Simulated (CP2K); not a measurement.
# CH7NSn (SMILES N[CH2][SnH3]) at GFN2-xTB

Aim: the energy change on altering one bond length of CH7NSn at GFN2-xTB, from 2 runs. 

The results are computed with CP2K 2026.2.

2 further runs of the same task are left out: 1 that didn't finish, 1 set aside as unsound or not needed.

## Step 1: The system as given

CH7NSn: 10 atoms, total charge 0, spin state singlet. As SMILES, `N[CH2][SnH3]`. The shape comes from GFN2-xTB, which is rough for such elements, and wasn't checked as a minimum. This is one conformer, not always the lowest.

Bond lengths: N1–C2 1.444 Å, C2–Sn3 2.183 Å, N1–H4 1.013 Å, N1–H5 1.014 Å, C2–H6 1.088 Å, C2–H7 1.096 Å, Sn3–H8 1.667 Å, Sn3–H9 1.670 Å, Sn3–H10 1.658 Å. Some angles: N1–C2–Sn3 108.9°, N1–C2–H6 108.6°, N1–C2–H7 114.2°, Sn3–C2–H6 107.7°, Sn3–C2–H7 109.8°, C2–N1–H4 110.3°, C2–N1–H5 110.6°, C2–Sn3–H8 111.0°, C2–Sn3–H9 114.0°, C2–Sn3–H10 111.5°.

## Step 2: A single-point energy at GFN2-xTB

gas.inp reads:

```
&GLOBAL
  PROJECT gas
  RUN_TYPE ENERGY
  PRINT_LEVEL MEDIUM
&END GLOBAL
&FORCE_EVAL
  METHOD Quickstep
  &DFT
    CHARGE 0
    MULTIPLICITY 1
    &QS
      METHOD XTB
      EPS_DEFAULT 1.0E-10
      &XTB
        GFN_TYPE TBLITE
        &TBLITE
          METHOD GFN2
        &END TBLITE
        CHECK_ATOMIC_CHARGES F
      &END XTB
    &END QS
    &POISSON
      PERIODIC NONE
      POISSON_SOLVER ANALYTIC
    &END POISSON
    &SCF
      SCF_GUESS ATOMIC
      EPS_SCF 1.0E-07
      MAX_SCF 150
      ADDED_MOS 2
      &DIAGONALIZATION
        ALGORITHM STANDARD
      &END DIAGONALIZATION
      &MIXING
        METHOD DIRECT_P_MIXING
        ALPHA 0.4
      &END MIXING
      &SMEAR ON
        METHOD FERMI_DIRAC
        ELECTRONIC_TEMPERATURE [K] 300
      &END SMEAR
    &END SCF
    &PRINT
      &MOMENTS
        PERIODIC F
        REFERENCE COM
        MAX_MOMENT 1
      &END MOMENTS
      &MO ON
        ENERGIES T
        OCCUPATION_NUMBERS T
        NDIGITS 6
        &EACH
          QS_SCF 0
        &END EACH
        ADD_LAST NUMERIC
      &END MO
      &HIRSHFELD OFF
      &END HIRSHFELD
    &END PRINT
  &END DFT
  &SUBSYS
    &CELL
      ABC [angstrom] 13.6 13.9 14.5
      PERIODIC NONE
    &END CELL
    &COORD
      N     -0.645600     0.271360    -1.435560
      C     -0.402590     0.737760    -0.090700
      Sn     0.879170    -0.699890     0.937290
      H     -1.296930    -0.504750    -1.425940
      H     -1.054760     1.007890    -1.999620
      H      0.134430     1.683130    -0.142740
      H     -1.312670     0.910540     0.495470
      H      0.143520    -2.192530     1.034280
      H      1.254600    -0.272700     2.507940
      H      2.300820    -0.940800     0.119590
    &END COORD
    &TOPOLOGY
      &CENTER_COORDINATES
      &END CENTER_COORDINATES
    &END TOPOLOGY
  &END SUBSYS
&END FORCE_EVAL
```

On the command line:

```bash
$ OMP_NUM_THREADS=1 cp2k.psmp gas.inp > gas.out
```

The program printed:

```text
CP2K| version string:                                       CP2K version 2026.2
[...]
 GLOBAL| Method name                                                        CP2K
[...]
 GLOBAL| Run type                                                         ENERGY
[...]
                             - Atoms:                                         10
[...]
                             - Spherical basis functions:                     24
[...]
 Number of electrons:                                                         20
[...]
  *** SCF run converged in    17 steps ***
[...]
  Fermi energy:                                                -0.20471318486177
[...]
 TB_DIPOLE| Moment [Debye]         -0.23178875      -0.03760172       0.07724685
 TB_DIPOLE| Derivative [a.u.]       0.00000000       0.00000000       0.00000000
[...]
 ENERGY| Total FORCE_EVAL ( QS ) energy [hartree]            -10.670474174186952
[...]
```

It took 1.2 s on 1 thread of AMD EPYC 7R43 (Zen 3), shared host; peak memory 0.18 GiB.

## Step 3: The distorted shape at the same level

run.inp reads:

```
&global
 project run
 run_type ENERGY
 print_level MEDIUM
&end global

&force_eval
 method Quickstep
 &dft
  &qs
   method XTB
   eps_default 1.0E-10
   &xtb
    gfn_type TBLITE
    &tblite
     method GFN2
    &end tblite
    check_atomic_charges F
   &end xtb
  &end qs
  &poisson
   periodic NONE
   poisson_solver ANALYTIC
  &end poisson
  &scf
   scf_guess ATOMIC
   eps_scf 1.0E-07
   max_scf 150
   added_mos 2
   &diagonalization
    algorithm STANDARD
   &end diagonalization
   &mixing
    method DIRECT_P_MIXING
    alpha 0.4
   &end mixing
   &smear ON
    method FERMI_DIRAC
    electronic_temperature [K] 300
   &end smear
  &end scf
  &print
   &moments
    periodic F
    reference COM
    max_moment 1
   &end moments
   &mo ON
    energies T
    occupation_numbers T
    ndigits 6
    &each
     qs_scf 0
    &end each
    add_last NUMERIC
   &end mo
   &hirshfeld OFF
   &end hirshfeld
  &end print
 &end dft
 &subsys
  &cell
   abc 13.6 13.9 14.5
   periodic NONE
  &end cell
  &coord
   N     -0.710747     0.193732    -1.434598
   C     -0.467737     0.660132    -0.089738
   Sn     0.814023    -0.777518     0.938252
   H     -1.296930    -0.504750    -1.425940
   H     -1.119907     0.930262    -1.998658
   H      0.069283     1.605502    -0.141778
   H     -1.377817     0.832912     0.496432
   H      0.078373    -2.270158     1.035242
   H      1.189453    -0.350328     2.508902
   H      2.235673    -1.018428     0.120552
  &end coord
  &topology
   &center_coordinates
   &end center_coordinates
  &end topology
 &end subsys
&end force_eval
```

On the command line:

```bash
$ OMP_NUM_THREADS=1 cp2k.psmp run.inp > run.out
```

The program printed:

```text
CP2K| version string:                                       CP2K version 2026.2
[...]
 GLOBAL| Method name                                                        CP2K
[...]
 GLOBAL| Run type                                                         ENERGY
[...]
                             - Atoms:                                         10
[...]
                             - Spherical basis functions:                     24
[...]
 Number of electrons:                                                         20
[...]
  *** SCF run converged in    15 steps ***
[...]
  Fermi energy:                                                -0.20509734662697
[...]
 TB_DIPOLE| Moment [Debye]         -0.22181302      -0.06130549       0.08190419
 TB_DIPOLE| Derivative [a.u.]       0.00000000       0.00000000       0.00000000
[...]
 ENERGY| Total FORCE_EVAL ( QS ) energy [hartree]            -10.660523314958052
[...]
```

It took 1.2 s on 1 thread of AMD EPYC 7R43 (Zen 3), shared host; peak memory 0.18 GiB.

## Step 4: What came out

At GFN2-xTB:

| quantity | value |
| --- | --- |
| first shape: total energy | -10.67047 Eh |
| first shape: dipole moment (from atomic charges alone) | 0.25 D |
| first shape: HOMO energy | -10.20 eV |
| first shape: LUMO energy | -4.67 eV |
| first shape: HOMO–LUMO gap | 5.53 eV |
| distorted shape: total energy | -10.66052 Eh |
| distorted shape: dipole moment (from atomic charges alone) | 0.24 D |
| distorted shape: HOMO energy | -10.20 eV |
| distorted shape: LUMO energy | -4.69 eV |
| distorted shape: HOMO–LUMO gap | 5.51 eV |
| energy change with the N1–H4 bond shortened from 1.013 to 0.912 Å | 0.271 eV |

In words: With the N1–H4 bond shortened from 1.013 to 0.912 Å the energy rises by 0.27 eV (6.2 kcal/mol). The dipole (first shape) comes from point charges on the atoms alone, without atomic dipoles, so it is partial. The dipole (distorted shape) comes from point charges on the atoms alone, without atomic dipoles, so it is partial.
